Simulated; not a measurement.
# Ga3As3N: the cost of one run

Program: an electronic-structure code. Level of theory: DFT PBE, scalar-relativistic, plane waves, PAW. These are calculated values, not measurements.

2 further runs of the same task are left out: 2 set aside as unsound or not needed. Runs told in other sessions of the task aren't counted.

## (1) Starting point

It takes space group Pm (No. 6, monoclinic). The conventional cell has a = 5.746 Å, b = 4.063 Å, c = 19.892 Å, α = 90.00°, β = 90.00°, γ = 90.00°. Around Ga (site symmetry m) lie 3 As at 2.49 to 2.57 Å. As (site symmetry m) has 3 Ga at 2.49 to 2.50 Å in its first shell of neighbours. Ga (site symmetry m) has 4 As at 2.50 to 2.53 Å in its first shell of neighbours. As (site symmetry m) has 4 Ga at 2.51 to 2.57 Å in its first shell of neighbours. Ga (site symmetry m) has 1 N at 1.73 Å and 3 As at 2.48 to 2.51 Å in its first shell of neighbours. Around As (site symmetry m) lie 2 N at 2.08 Å and 3 Ga at 2.48 to 2.50 Å. N (site symmetry m) has 1 Ga at 1.73 Å in its first shell of neighbours.

As a file:

```xyz
7
Lattice="4.0630 0.0000 0.0000 0.0000 5.7459 0.0000 0.0000 0.0000 19.8924" Properties=species:S:1:pos:R:3 pbc="T T T"
Ga    2.0315    2.8729    4.0000
As    0.0000    1.4365    4.0000
Ga    0.0000    0.3654    6.2586
As    2.0315    4.6517    5.8594
Ga    2.0315    2.8028    7.5515
As    0.0000    1.6629    8.3924
N     2.0315    1.6629    8.8505
```

This is the geometry of the first run shown, built on a cell relaxed beforehand with the same method.

## (2) The scan

Atoms count from 1 in the order of the input.

N is moved over the surface cell; relaxed at each place: the height of the adsorbate's atoms; substrate rigid; the origin of the map has the adsorbate above As6.

First coordinate, position of N7 along the first surface vector, from above As6: 6 values from 0.000 to 0.833, periodic. Second coordinate, position of N7 along the second surface vector, from above As6: 6 values from 0.000 to 0.833, periodic.

Relaxed at each point: the height of the adsorbate's atoms; substrate rigid. Points are written as (first, second).

The two vectors of the plane (Å): (4.063, 0.000, 0.000); (0.000, 5.746, 0.000).

## (3) Point (3/6, 0/6) of the map's two axes

input.yaml reads:

```yaml
crystal:
  lattice:
    - [4.0629609257, 0.0, 0.0]
    - [0.0, 5.7458944445, 0.0]
    - [0.0, 0.0, 19.8924418208]
  atoms:
    - { symbol: Ga, position: [0.5, 0.5, 0.2010813974] }
    - { symbol: As, position: [0.0, 0.25, 0.2010813974] }
    - { symbol: Ga, position: [0.0, 0.0635977261, 0.3146195132] }
    - { symbol: As, position: [0.5, 0.8095618751, 0.2945554022] }
    - { symbol: Ga, position: [0.5, 0.4877932229, 0.3796180658] }
    - { symbol: As, position: [0.0, 0.2894088994, 0.4218909823] }
    - { symbol: "N", position: [0.5, 0.2894088994, 0.4449188336], spin: 3.0 }
basis:
  ecutwfc: 420
kpoints:
  mp_grid: { grid: [7, 5, 1] }
hamiltonian:
  xc: pbe
  pseudopotentials: { kind: paw, paw: { folder: soft_1 } }
scf:
  occupations: { method: gaussian, width: 0.05 }
output:
  forces: true
  eigenvalues: true
  populations: true
magnetization:
  spin_polarized: true
relax:
  adjacent_minimum: "off"
  f_tol: 0.025
  max_steps: 16
  constraints: [{ sites: [0, 1, 2, 3, 4, 5] }, { sites: [6], fix: xy }]
efield:
  axis: 3
  dipole_correction: true
  ramp_width: 0.04
```

On the command line:

```
dft run input.yaml --threads 4 --pin off --max-ram 12288MiB --backend cpu --events-out ev --progress --plain --runs-dir out
```

What time and memory should one allow on 4 threads of Arm Neoverse V2, shared host?

About 77 s, with a peak of 1.2 GiB.
